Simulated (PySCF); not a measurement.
# C2H9NSi2: core binding energies at several levels of theory, part 2 of 4

PySCF 2.14.0. Atoms count from 0. Earlier steps stand in the parts before.

## 5. X-ray photoelectron lines: PBE0, X2C

The job: settings as JSON, then the geometry in Å.

```
{"job": {"kind": "xps", "xc": "PBE0"}, "charge": 0, "multiplicity": 1}
Si    -2.019199    -0.384397     0.094337
C     -0.600106     0.107595    -1.069403
C      0.235802     1.197782    -0.474053
N      1.267413     1.088123     0.249483
Si     2.152321    -0.294628     0.834668
H     -2.863721     0.807141     0.407199
H     -2.861940    -1.428002    -0.562331
H     -1.447594    -0.926557     1.362829
H     -1.049591     0.438806    -2.019716
H     -0.006624    -0.801237    -1.260066
H     -0.144067     2.220725    -0.679871
H      2.027615    -0.303964     2.321418
H      1.711632    -1.638910     0.322544
H      3.583371    -0.105439     0.459725
```

Method: delta-SCF UKS PBE0, pcX-2 on the ionised atom, pcseg-1 elsewhere, spin-free X2C.

What it wrote:

```text
ground state, core basis on atom 0 (Si), 165 functions
  cycle   1  E = -716.08406082  |g| = 3.99e-01
  cycle   2  E = -716.01792371  |g| = 6.72e-01
  cycle   3  E = -716.12080973  |g| = 9.38e-02
  cycle   4  E = -716.12268767  |g| = 3.40e-02
  cycle   5  E = -716.12298719  |g| = 4.88e-03
  cycle   6  E = -716.12299420  |g| = 1.04e-03
  cycle   7  E = -716.12299425  |g| = 3.94e-04
  E(ground) = -716.12324438 Eh
hole in Si 1s of atom 0
  cycle   1  E = -647.25711194  |g| = 4.38e+00
  cycle   2  E = -647.61495849  |g| = 1.92e+00
  cycle   3  E = -648.09532033  |g| = 6.74e-01
  cycle   4  E = -648.25438339  |g| = 4.13e-01
  cycle   5  E = -648.32742403  |g| = 1.41e-01
  cycle   6  E = -648.33671044  |g| = 2.56e-02
  cycle   7  E = -648.33703107  |g| = 9.18e-03
  cycle   8  E = -648.33708260  |g| = 1.16e-03
  cycle   9  E = -648.33708318  |g| = 2.77e-04
  E(ion) = -648.33733296 Eh   <S^2> = 0.7520   hole on atom = 1.000   binding energy = 1844.549 eV
hole in Si 2p of atom 0
  cycle   1  E = -711.86712375  |g| = 1.22e+00
  cycle   2  E = -711.89337787  |g| = 9.31e-01
  cycle   3  E = -712.16231376  |g| = 2.56e-01
  cycle   4  E = -712.18704514  |g| = 1.46e-01
  cycle   5  E = -712.19571199  |g| = 4.12e-02
  cycle   6  E = -712.19654762  |g| = 1.09e-02
  cycle   7  E = -712.19661579  |g| = 1.39e-03
  cycle   8  E = -712.19661721  |g| = 5.22e-04
  cycle   9  E = -712.19661767  |g| = 1.75e-04
  E(ion) = -712.19687855 Eh   <S^2> = 0.7532   hole on atom = 1.002   binding energy = 106.842 eV
  2p3/2 = 106.631 eV   2p1/2 = 107.247 eV
ground state, core basis on atom 1 (C), 154 functions
  cycle   1  E = -716.05856949  |g| = 5.89e-02
  cycle   2  E = -716.05854184  |g| = 2.02e-02
  cycle   3  E = -716.05848679  |g| = 2.57e-02
  cycle   4  E = -716.05864285  |g| = 4.98e-03
  cycle   5  E = -716.05865106  |g| = 5.28e-04
  cycle   6  E = -716.05865035  |g| = 5.06e-05
  E(ground) = -716.05875604 Eh
hole in C 1s of atom 1
  cycle   1  E = -704.82251337  |g| = 1.52e+00
  cycle   2  E = -704.12821178  |g| = 1.84e+00
  cycle   3  E = -705.28717191  |g| = 4.85e-01
  cycle   4  E = -705.32504677  |g| = 3.91e-01
  cycle   5  E = -705.39337283  |g| = 3.26e-02
  cycle   6  E = -705.39385710  |g| = 3.98e-03
  cycle   7  E = -705.39386781  |g| = 1.81e-03
  cycle   8  E = -705.39387066  |g| = 8.77e-04
  cycle   9  E = -705.39387157  |g| = 3.88e-04
  E(ion) = -705.39395080 Eh   <S^2> = 0.7633   hole on atom = 1.000   binding energy = 290.204 eV
ground state, core basis on atom 2 (C), 154 functions
  cycle   1  E = -716.06087980  |g| = 6.07e-02
  cycle   2  E = -716.06082417  |g| = 2.63e-02
  cycle   3  E = -716.06084371  |g| = 2.48e-02
  cycle   4  E = -716.06097205  |g| = 6.33e-03
  cycle   5  E = -716.06098153  |g| = 2.95e-04
  E(ground) = -716.06114520 Eh
hole in C 1s of atom 2
  cycle   1  E = -704.77201736  |g| = 1.51e+00
  cycle   2  E = -703.40797013  |g| = 2.08e+00
  cycle   3  E = -705.23263835  |g| = 4.22e-01
  cycle   4  E = -705.32428543  |g| = 1.74e-01
  cycle   5  E = -705.33235980  |g| = 1.38e-01
  cycle   6  E = -705.34059001  |g| = 1.78e-02
  cycle   7  E = -705.34082038  |g| = 8.70e-03
  cycle   8  E = -705.34093387  |g| = 4.23e-03
  cycle   9  E = -705.34101015  |g| = 2.76e-03
  cycle  10  E = -705.34105435  |g| = 8.23e-04
  cycle  11  E = -705.34105753  |g| = 2.35e-04
  E(ion) = -705.34125189 Eh   <S^2> = 0.8016   hole on atom = 1.000   binding energy = 291.703 eV
ground state, core basis on atom 3 (N), 154 functions
  cycle   1  E = -716.07203537  |g| = 7.63e-02
  cycle   2  E = -716.07154136  |g| = 5.56e-02
  cycle   3  E = -716.07171516  |g| = 4.83e-02
  cycle   4  E = -716.07222087  |g| = 1.76e-03
  cycle   5  E = -716.07222107  |g| = 4.24e-04
  E(ground) = -716.07239597 Eh
hole in N 1s of atom 3
  cycle   1  E = -700.52713101  |g| = 1.87e+00
  cycle   2  E = -699.79459449  |g| = 2.10e+00
  cycle   3  E = -701.17809595  |g| = 4.03e-01
  cycle   4  E = -701.22911237  |g| = 2.05e-01
  cycle   5  E = -701.25134505  |g| = 4.89e-02
  cycle   6  E = -701.25234710  |g| = 7.96e-03
  cycle   7  E = -701.25238179  |g| = 4.33e-03
  cycle   8  E = -701.25239554  |g| = 1.27e-03
  cycle   9  E = -701.25239851  |g| = 5.92e-04
  cycle  10  E = -701.25239861  |g| = 1.82e-04
  E(ion) = -701.25258695 Eh   <S^2> = 0.7678   hole on atom = 1.000   binding energy = 403.268 eV
ground state, core basis on atom 4 (Si), 165 functions
  cycle   1  E = -716.12648337  |g| = 2.10e-01
  cycle   2  E = -716.12630663  |g| = 5.10e-02
  cycle   3  E = -716.12571974  |g| = 6.97e-02
  cycle   4  E = -716.12675226  |g| = 1.23e-02
  cycle   5  E = -716.12678371  |g| = 2.02e-03
  cycle   6  E = -716.12678526  |g| = 1.72e-04
  E(ground) = -716.12708367 Eh
hole in Si 1s of atom 4
  cycle   1  E = -647.26737480  |g| = 4.38e+00
  cycle   2  E = -647.68499172  |g| = 1.89e+00
  cycle   3  E = -648.16857114  |g| = 5.69e-01
  cycle   4  E = -648.31063266  |g| = 2.41e-01
  cycle   5  E = -648.34180997  |g| = 6.13e-02
  cycle   6  E = -648.34361036  |g| = 1.74e-02
  cycle   7  E = -648.34369858  |g| = 9.32e-03
  cycle   8  E = -648.34374218  |g| = 9.28e-04
  cycle   9  E = -648.34374349  |g| = 2.57e-04
  E(ion) = -648.34406343 Eh   <S^2> = 0.7519   hole on atom = 1.000   binding energy = 1844.470 eV
hole in Si 2p of atom 4
  cycle   1  E = -711.87885006  |g| = 1.22e+00
  cycle   2  E = -711.91528704  |g| = 9.23e-01
  cycle   3  E = -712.18132755  |g| = 2.06e-01
  cycle   4  E = -712.20302753  |g| = 7.70e-02
  cycle   5  E = -712.20599588  |g| = 2.31e-02
  cycle   6  E = -712.20622728  |g| = 9.21e-03
  cycle   7  E = -712.20626582  |g| = 1.42e-03
  cycle   8  E = -712.20626739  |g| = 4.65e-04
  E(ion) = -712.20658032 Eh   <S^2> = 0.7526   hole on atom = 1.002   binding energy = 106.682 eV
  2p3/2 = 106.463 eV   2p1/2 = 107.079 eV
```

Wall time 58 s (1 thread of Arm Neoverse V2, shared host); peak memory 0.73 GiB.

The holes in one table. −ε is the ground-state orbital energy:

```csv
hole,stands for,environment,ΔSCF (eV; 2p as the shell's mean),−ε (eV),⟨S²⟩
Si1s on Si0,Si0,"silicon bonded to C, 3 H",1844.55,1806.9,0.752
Si2p on Si0,Si0,"silicon bonded to C, 3 H",106.84,99.8,0.753
C1s on C1,C1,sp3 CH2 bonded to Si,290.20,278.8,0.763
C1s on C2,C2,C=N carbon,291.70,280.2,0.802
N1s on N3,N3,imine nitrogen,403.27,391.1,0.768
Si1s on Si4,Si4,"silicon bonded to N, 3 H",1844.47,1806.7,0.752
Si2p on Si4,Si4,"silicon bonded to N, 3 H",106.67,99.6,0.753
```

With the spin-orbit splitting: Si0 2p3/2 106.63, 2p1/2 107.25 eV; Si4 2p3/2 106.46, 2p1/2 107.08 eV. The table gives each 2p level as the mean over the whole 2p shell (two parts 2p3/2, one part 2p1/2), which differs a little from the single hole in the log.

## 6. Core-electron binding energies: PBE, X2C

The job, as its differences from that of step 5:

```diff
@@ -1,2 +1,2 @@
-{"job": {"kind": "xps", "xc": "PBE0"}, "charge": 0, "multiplicity": 1}
+{"job": {"kind": "xps", "xc": "PBE"}, "charge": 0, "multiplicity": 1}
 Si    -2.019199    -0.384397     0.094337
```

Method: delta-SCF UKS PBE, pcX-2 on the ionised atom, pcseg-1 elsewhere, spin-free X2C.

What it wrote:

```text
ground state, core basis on atom 0 (Si), 165 functions
  cycle   1  E = -715.99415842  |g| = 4.92e-01
  cycle   2  E = -715.76460627  |g| = 1.06e+00
  cycle   3  E = -716.04175808  |g| = 2.39e-01
  cycle   4  E = -716.05487073  |g| = 6.45e-02
  cycle   5  E = -716.05600188  |g| = 1.49e-02
  cycle   6  E = -716.05606287  |g| = 7.00e-03
  cycle   7  E = -716.05607627  |g| = 9.68e-04
  cycle   8  E = -716.05607520  |g| = 2.07e-04
  E(ground) = -716.05638244 Eh
hole in Si 1s of atom 0
  cycle   1  E = -647.22278145  |g| = 4.42e+00
  cycle   2  E = -644.06848537  |g| = 3.09e+00
  cycle   3  E = -631.82088529  |g| = 3.86e+00
  cycle   4  E = -648.04557844  |g| = 6.70e-01
  cycle   5  E = -648.16249755  |g| = 5.57e-01
  cycle   6  E = -648.28115707  |g| = 2.52e-01
  cycle   7  E = -648.30953687  |g| = 7.17e-02
  cycle   8  E = -648.31196234  |g| = 2.58e-02
  cycle   9  E = -648.31236282  |g| = 4.21e-03
  cycle  10  E = -648.31237303  |g| = 1.03e-03
  cycle  11  E = -648.31237325  |g| = 4.02e-04
  E(ion) = -648.31267804 Eh   <S^2> = 0.7515   hole on atom = 1.000   binding energy = 1843.400 eV
hole in Si 2p of atom 0
  cycle   1  E = -711.80873702  |g| = 1.23e+00
  cycle   2  E = -709.75997303  |g| = 1.91e+00
  cycle   3  E = -711.45065383  |g| = 1.13e+00
  cycle   4  E = -712.11138838  |g| = 1.99e-01
  cycle   5  E = -712.11817161  |g| = 2.16e-01
  cycle   6  E = -712.13862295  |g| = 7.40e-02
  cycle   7  E = -712.14172758  |g| = 1.43e-02
  cycle   8  E = -712.14184360  |g| = 3.32e-03
  cycle   9  E = -712.14184730  |g| = 1.30e-03
  cycle  10  E = -712.14184679  |g| = 4.05e-04
  E(ion) = -712.14216679 Eh   <S^2> = 0.7520   hole on atom = 1.002   binding energy = 106.511 eV
  2p3/2 = 106.295 eV   2p1/2 = 106.918 eV
ground state, core basis on atom 1 (C), 154 functions
  cycle   1  E = -715.99038007  |g| = 7.42e-02
  cycle   2  E = -715.99011238  |g| = 3.88e-02
  cycle   3  E = -715.98963115  |g| = 6.02e-02
  cycle   4  E = -715.99047700  |g| = 1.58e-02
  cycle   5  E = -715.99053908  |g| = 2.09e-03
  cycle   6  E = -715.99053820  |g| = 2.08e-04
  E(ground) = -715.99065523 Eh
hole in C 1s of atom 1
  cycle   1  E = -704.76650367  |g| = 1.53e+00
  cycle   2  E = -702.86294695  |g| = 2.51e+00
  cycle   3  E = -705.04745411  |g| = 7.69e-01
  cycle   4  E = -705.08607390  |g| = 7.29e-01
  cycle   5  E = -705.33646742  |g| = 8.58e-02
  cycle   6  E = -705.33967053  |g| = 3.22e-02
  cycle   7  E = -705.34019968  |g| = 1.15e-02
  cycle   8  E = -705.34026747  |g| = 1.53e-03
  cycle   9  E = -705.34026901  |g| = 4.37e-04
  E(ion) = -705.34034926 Eh   <S^2> = 0.7610   hole on atom = 1.000   binding energy = 289.810 eV
ground state, core basis on atom 2 (C), 154 functions
  cycle   1  E = -715.99274638  |g| = 7.52e-02
  cycle   2  E = -715.99233978  |g| = 4.80e-02
  cycle   3  E = -715.99194271  |g| = 6.35e-02
  cycle   4  E = -715.99280362  |g| = 1.80e-02
  cycle   5  E = -715.99287760  |g| = 9.60e-04
  cycle   6  E = -715.99287864  |g| = 3.04e-04
  E(ground) = -715.99306071 Eh
hole in C 1s of atom 2
  cycle   1  E = -704.72156116  |g| = 1.53e+00
  cycle   2  E = -702.22925792  |g| = 2.53e+00
  cycle   3  E = -705.05731913  |g| = 6.18e-01
  cycle   4  E = -705.10599001  |g| = 6.26e-01
  cycle   5  E = -705.24123726  |g| = 3.10e-01
  cycle   6  E = -705.29041150  |g| = 6.69e-02
  cycle   7  E = -705.29256044  |g| = 2.76e-02
  cycle   8  E = -705.29293234  |g| = 2.88e-03
  cycle   9  E = -705.29293974  |g| = 1.26e-03
  cycle  10  E = -705.29294020  |g| = 5.04e-04
  cycle  11  E = -705.29294091  |g| = 1.93e-04
  E(ion) = -705.29316475 Eh   <S^2> = 0.7754   hole on atom = 1.000   binding energy = 291.159 eV
ground state, core basis on atom 3 (N), 154 functions
  cycle   1  E = -716.00365063  |g| = 9.52e-02
  cycle   2  E = -716.00153800  |g| = 1.03e-01
  cycle   3  E = -716.00203136  |g| = 9.18e-02
  cycle   4  E = -716.00393411  |g| = 2.98e-03
  cycle   5  E = -716.00393570  |g| = 5.59e-04
  cycle   6  E = -716.00393481  |g| = 2.15e-04
  E(ground) = -716.00415068 Eh
hole in N 1s of atom 3
  cycle   1  E = -700.47007499  |g| = 1.89e+00
  cycle   2  E = -698.47785371  |g| = 2.63e+00
  cycle   3  E = -700.97835947  |g| = 5.89e-01
  cycle   4  E = -701.02201025  |g| = 5.51e-01
  cycle   5  E = -701.18868880  |g| = 1.23e-01
  cycle   6  E = -701.19514792  |g| = 3.41e-02
  cycle   7  E = -701.19575648  |g| = 1.13e-02
  cycle   8  E = -701.19581522  |g| = 3.49e-03
  cycle   9  E = -701.19582237  |g| = 6.60e-04
  cycle  10  E = -701.19582203  |g| = 1.95e-04
  E(ion) = -701.19604715 Eh   <S^2> = 0.7635   hole on atom = 1.000   binding energy = 402.949 eV
ground state, core basis on atom 4 (Si), 165 functions
  cycle   1  E = -716.05920973  |g| = 2.69e-01
  cycle   2  E = -716.05860965  |g| = 7.45e-02
  cycle   3  E = -716.05523098  |g| = 1.39e-01
  cycle   4  E = -716.05934506  |g| = 3.25e-02
  cycle   5  E = -716.05957541  |g| = 6.70e-03
  cycle   6  E = -716.05958805  |g| = 8.52e-04
  cycle   7  E = -716.05958807  |g| = 1.44e-04
  E(ground) = -716.05997129 Eh
hole in Si 1s of atom 4
  cycle   1  E = -647.23336162  |g| = 4.42e+00
  cycle   2  E = -646.72608804  |g| = 2.49e+00
  cycle   3  E = -647.43635628  |g| = 1.16e+00
  cycle   4  E = -648.12105328  |g| = 6.02e-01
  cycle   5  E = -648.24701225  |g| = 3.95e-01
  cycle   6  E = -648.30908890  |g| = 1.37e-01
  cycle   7  E = -648.31884616  |g| = 3.47e-02
  cycle   8  E = -648.31957173  |g| = 6.46e-03
  cycle   9  E = -648.31959168  |g| = 2.47e-03
  cycle  10  E = -648.31959386  |g| = 6.56e-04
  cycle  11  E = -648.31959500  |g| = 1.14e-04
  E(ion) = -648.32000704 Eh   <S^2> = 0.7515   hole on atom = 1.000   binding energy = 1843.298 eV
hole in Si 2p of atom 4
  cycle   1  E = -711.82055989  |g| = 1.23e+00
  cycle   2  E = -711.38093580  |g| = 1.35e+00
  cycle   3  E = -712.03674239  |g| = 4.17e-01
  cycle   4  E = -712.13125364  |g| = 1.93e-01
  cycle   5  E = -712.14565751  |g| = 1.12e-01
  cycle   6  E = -712.15022306  |g| = 4.88e-02
  cycle   7  E = -712.15151460  |g| = 5.86e-03
  cycle   8  E = -712.15153295  |g| = 2.09e-03
  cycle   9  E = -712.15153490  |g| = 8.15e-04
  cycle  10  E = -712.15153333  |g| = 1.03e-04
  E(ion) = -712.15193903 Eh   <S^2> = 0.7517   hole on atom = 1.002   binding energy = 106.343 eV
  2p3/2 = 106.118 eV   2p1/2 = 106.741 eV
```

Wall time 31 s (1 thread of Arm Neoverse V2, shared host); peak memory 0.65 GiB.

The holes in one table. −ε is the ground-state orbital energy:

| hole | stands for | environment | ΔSCF (eV; 2p as the shell's mean) | −ε (eV) | ⟨S²⟩ |
| --- | --- | --- | --- | --- | --- |
| Si1s on Si0 | Si0 | silicon bonded to C, 3 H | 1843.40 | 1783.7 | 0.751 |
| Si2p on Si0 | Si0 | silicon bonded to C, 3 H | 106.50 | 94.3 | 0.752 |
| C1s on C1 | C1 | sp3 CH2 bonded to Si | 289.81 | 269.5 | 0.761 |
| C1s on C2 | C2 | C=N carbon | 291.16 | 270.8 | 0.775 |
| N1s on N3 | N3 | imine nitrogen | 402.95 | 380.3 | 0.764 |
| Si1s on Si4 | Si4 | silicon bonded to N, 3 H | 1843.30 | 1783.5 | 0.751 |
| Si2p on Si4 | Si4 | silicon bonded to N, 3 H | 106.33 | 94.1 | 0.752 |

With the spin-orbit splitting: Si0 2p3/2 106.29, 2p1/2 106.92 eV; Si4 2p3/2 106.12, 2p1/2 106.74 eV. The table gives each 2p level as the mean over the whole 2p shell (two parts 2p3/2, one part 2p1/2), which differs a little from the single hole in the log.

## 7. Core holes by ΔSCF: HF, X2C

The job, as its differences from that of step 6:

```diff
@@ -1,2 +1,2 @@
-{"job": {"kind": "xps", "xc": "PBE"}, "charge": 0, "multiplicity": 1}
+{"job": {"kind": "xps", "xc": "HF"}, "charge": 0, "multiplicity": 1}
 Si    -2.019199    -0.384397     0.094337
```

Level: delta-SCF UKS HF, pcX-2 on the ionised atom, pcseg-1 elsewhere, spin-free X2C.

What it wrote:

```text
ground state, core basis on atom 0 (Si), 165 functions
  cycle   1  E = -714.35495294  |g| = 4.84e-01
  cycle   2  E = -714.42427250  |g| = 2.72e-01
  cycle   3  E = -714.44117497  |g| = 7.97e-02
  cycle   4  E = -714.44368870  |g| = 1.82e-02
  cycle   5  E = -714.44384369  |g| = 6.45e-03
  cycle   6  E = -714.44387438  |g| = 2.92e-03
  cycle   7  E = -714.44388075  |g| = 9.75e-04
  cycle   8  E = -714.44388143  |g| = 2.74e-04
  E(ground) = -714.44388143 Eh
hole in Si 1s of atom 0
  cycle   1  E = -645.49101749  |g| = 4.32e+00
  cycle   2  E = -646.44371957  |g| = 1.01e+00
  cycle   3  E = -646.54108770  |g| = 8.28e-02
  cycle   4  E = -646.54308009  |g| = 2.34e-02
  cycle   5  E = -646.54334367  |g| = 7.97e-03
  cycle   6  E = -646.54341021  |g| = 4.38e-03
  cycle   7  E = -646.54343656  |g| = 2.01e-03
  cycle   8  E = -646.54344756  |g| = 1.08e-03
  cycle   9  E = -646.54345104  |g| = 6.52e-04
  cycle  10  E = -646.54345281  |g| = 4.82e-04
  E(ion) = -646.54345281 Eh   <S^2> = 0.7552   hole on atom = 1.000   binding energy = 1847.665 eV
hole in Si 2p of atom 0
  cycle   1  E = -710.20252196  |g| = 1.20e+00
  cycle   2  E = -710.49412958  |g| = 3.95e-01
  cycle   3  E = -710.52217501  |g| = 3.33e-02
  cycle   4  E = -710.52287977  |g| = 1.91e-02
  cycle   5  E = -710.52311263  |g| = 7.77e-03
  cycle   6  E = -710.52321579  |g| = 4.53e-03
  cycle   7  E = -710.52325805  |g| = 1.87e-03
  cycle   8  E = -710.52326709  |g| = 8.57e-04
  cycle   9  E = -710.52326894  |g| = 4.03e-04
  E(ion) = -710.52326894 Eh   <S^2> = 0.7611   hole on atom = 1.002   binding energy = 106.685 eV
  2p3/2 = 106.486 eV   2p1/2 = 107.080 eV
ground state, core basis on atom 1 (C), 154 functions
  cycle   1  E = -714.37904373  |g| = 2.90e-02
  cycle   2  E = -714.37917211  |g| = 5.54e-03
  cycle   3  E = -714.37918049  |g| = 2.91e-03
  cycle   4  E = -714.37918289  |g| = 7.87e-04
  cycle   5  E = -714.37918313  |g| = 2.49e-04
  E(ground) = -714.37918313 Eh
hole in C 1s of atom 1
  cycle   1  E = -703.13503211  |g| = 1.50e+00
  cycle   2  E = -703.46716293  |g| = 8.23e-01
  cycle   3  E = -703.69408802  |g| = 1.36e-01
  cycle   4  E = -703.70117794  |g| = 5.29e-02
  cycle   5  E = -703.70252448  |g| = 1.64e-02
  cycle   6  E = -703.70298708  |g| = 8.75e-03
  cycle   7  E = -703.70317322  |g| = 2.93e-03
  cycle   8  E = -703.70319090  |g| = 1.22e-03
  cycle   9  E = -703.70319460  |g| = 7.97e-04
  cycle  10  E = -703.70319691  |g| = 7.23e-04
  cycle  11  E = -703.70319893  |g| = 7.14e-04
  cycle  12  E = -703.70320129  |g| = 7.13e-04
  cycle  13  E = -703.70320411  |g| = 7.12e-04
  cycle  14  E = -703.70321617  |g| = 7.08e-04
  cycle  15  E = -703.70326475  |g| = 6.75e-04
  cycle  16  E = -703.70326079  |g| = 7.03e-04
  cycle  17  E = -703.70325623  |g| = 2.59e-03
  cycle  18  E = -703.70327405  |g| = 8.93e-04
  cycle  19  E = -703.70330463  |g| = 6.13e-04
  cycle  20  E = -703.70332165  |g| = 1.43e-04
  E(ion) = -703.70332165 Eh   <S^2> = 0.8184   hole on atom = 1.000   binding energy = 290.505 eV
ground state, core basis on atom 2 (C), 154 functions
  cycle   1  E = -714.38122290  |g| = 2.94e-02
  cycle   2  E = -714.38133034  |g| = 6.05e-03
  cycle   3  E = -714.38133893  |g| = 2.54e-03
  cycle   4  E = -714.38134054  |g| = 4.23e-04
  E(ground) = -714.38134054 Eh
hole in C 1s of atom 2
  cycle   1  E = -703.06960414  |g| = 1.49e+00
  cycle   2  E = -703.32692331  |g| = 9.50e-01
  cycle   3  E = -703.62127144  |g| = 1.81e-01
  cycle   4  E = -703.63590171  |g| = 6.74e-02
  cycle   5  E = -703.63869484  |g| = 2.96e-02
  cycle   6  E = -703.64106869  |g| = 2.52e-02
  cycle   7  E = -703.64337532  |g| = 2.42e-02
  cycle   8  E = -703.64532082  |g| = 2.38e-02
  cycle   9  E = -703.65203616  |g| = 1.47e-02
  cycle  10  E = -703.65341192  |g| = 4.14e-03
  cycle  11  E = -703.65333730  |g| = 4.45e-03
  cycle  12  E = -703.65339005  |g| = 3.36e-03
  cycle  13  E = -703.65343727  |g| = 1.05e-03
  cycle  14  E = -703.65344225  |g| = 4.07e-04
  E(ion) = -703.65344225 Eh   <S^2> = 1.2173   hole on atom = 1.000   binding energy = 291.921 eV
ground state, core basis on atom 3 (N), 154 functions
  cycle   1  E = -714.39322119  |g| = 3.38e-02
  cycle   2  E = -714.39333591  |g| = 1.06e-02
  cycle   3  E = -714.39335382  |g| = 5.83e-03
  cycle   4  E = -714.39336102  |g| = 4.45e-04
  E(ground) = -714.39336102 Eh
hole in N 1s of atom 3
  cycle   1  E = -698.84803046  |g| = 1.85e+00
  cycle   2  E = -699.21631127  |g| = 1.13e+00
  cycle   3  E = -699.56700832  |g| = 1.31e-01
  cycle   4  E = -699.57416398  |g| = 3.47e-02
  cycle   5  E = -699.57508798  |g| = 1.79e-02
  cycle   6  E = -699.57569523  |g| = 8.30e-03
  cycle   7  E = -699.57588504  |g| = 4.30e-03
  cycle   8  E = -699.57594806  |g| = 1.74e-03
  cycle   9  E = -699.57595988  |g| = 5.39e-04
  cycle  10  E = -699.57596060  |g| = 2.19e-04
  E(ion) = -699.57596060 Eh   <S^2> = 0.7965   hole on atom = 1.000   binding energy = 403.202 eV
ground state, core basis on atom 4 (Si), 165 functions
  cycle   1  E = -714.44791498  |g| = 7.50e-02
  cycle   2  E = -714.44815377  |g| = 1.43e-02
  cycle   3  E = -714.44818088  |g| = 8.55e-03
  cycle   4  E = -714.44819651  |g| = 1.08e-03
  cycle   5  E = -714.44819696  |g| = 3.94e-04
  E(ground) = -714.44819696 Eh
hole in Si 1s of atom 4
  cycle   1  E = -645.50173217  |g| = 4.32e+00
  cycle   2  E = -646.44699215  |g| = 1.00e+00
  cycle   3  E = -646.54558850  |g| = 9.49e-02
  cycle   4  E = -646.54853198  |g| = 2.92e-02
  cycle   5  E = -646.54898905  |g| = 6.86e-03
  cycle   6  E = -646.54906013  |g| = 3.34e-03
  cycle   7  E = -646.54908299  |g| = 1.62e-03
  cycle   8  E = -646.54908981  |g| = 8.78e-04
  cycle   9  E = -646.54909162  |g| = 5.69e-04
  cycle  10  E = -646.54909261  |g| = 2.96e-04
  E(ion) = -646.54909261 Eh   <S^2> = 0.7549   hole on atom = 1.000   binding energy = 1847.629 eV
hole in Si 2p of atom 4
  cycle   1  E = -710.21539223  |g| = 1.20e+00
  cycle   2  E = -710.50185322  |g| = 3.98e-01
  cycle   3  E = -710.53230574  |g| = 4.06e-02
  cycle   4  E = -710.53322420  |g| = 1.96e-02
  cycle   5  E = -710.53349439  |g| = 6.98e-03
  cycle   6  E = -710.53358649  |g| = 4.02e-03
  cycle   7  E = -710.53361559  |g| = 1.85e-03
  cycle   8  E = -710.53362254  |g| = 8.68e-04
  cycle   9  E = -710.53362459  |g| = 4.71e-04
  E(ion) = -710.53362459 Eh   <S^2> = 0.7591   hole on atom = 1.002   binding energy = 106.521 eV
  2p3/2 = 106.319 eV   2p1/2 = 106.914 eV
```

Run time: 39 s. Hardware: 1 thread of Arm Neoverse V2, shared host; peak memory 0.63 GiB.

Binding energies by hole, beside the orbital energy of the ground state; the difference holds orbital relaxation and, for a density functional, its self-interaction error:

```csv
hole,stands for,environment,ΔSCF (eV; 2p as the shell's mean),−ε (eV),⟨S²⟩
Si1s on Si0,Si0,"silicon bonded to C, 3 H",1847.66,1876.3,0.755
Si2p on Si0,Si0,"silicon bonded to C, 3 H",106.68,115.4,0.761
C1s on C1,C1,sp3 CH2 bonded to Si,290.50,306.0,0.818
C1s on C2,C2,C=N carbon,291.92 (doubtful),307.8,1.217
N1s on N3,N3,imine nitrogen,403.20,423.0,0.796
Si1s on Si4,Si4,"silicon bonded to N, 3 H",1847.63,1876.1,0.755
Si2p on Si4,Si4,"silicon bonded to N, 3 H",106.52,115.2,0.759
```

Doubtful: the ion did not converge, its hole moved, or its ⟨S²⟩ is well above 0.75.

With the spin-orbit splitting: Si0 2p3/2 106.49, 2p1/2 107.08 eV; Si4 2p3/2 106.32, 2p1/2 106.91 eV. The table gives each 2p level as the mean over the whole 2p shell (two parts 2p3/2, one part 2p1/2), which differs a little from the single hole in the log.

(Part 2 of 4 ends here.)
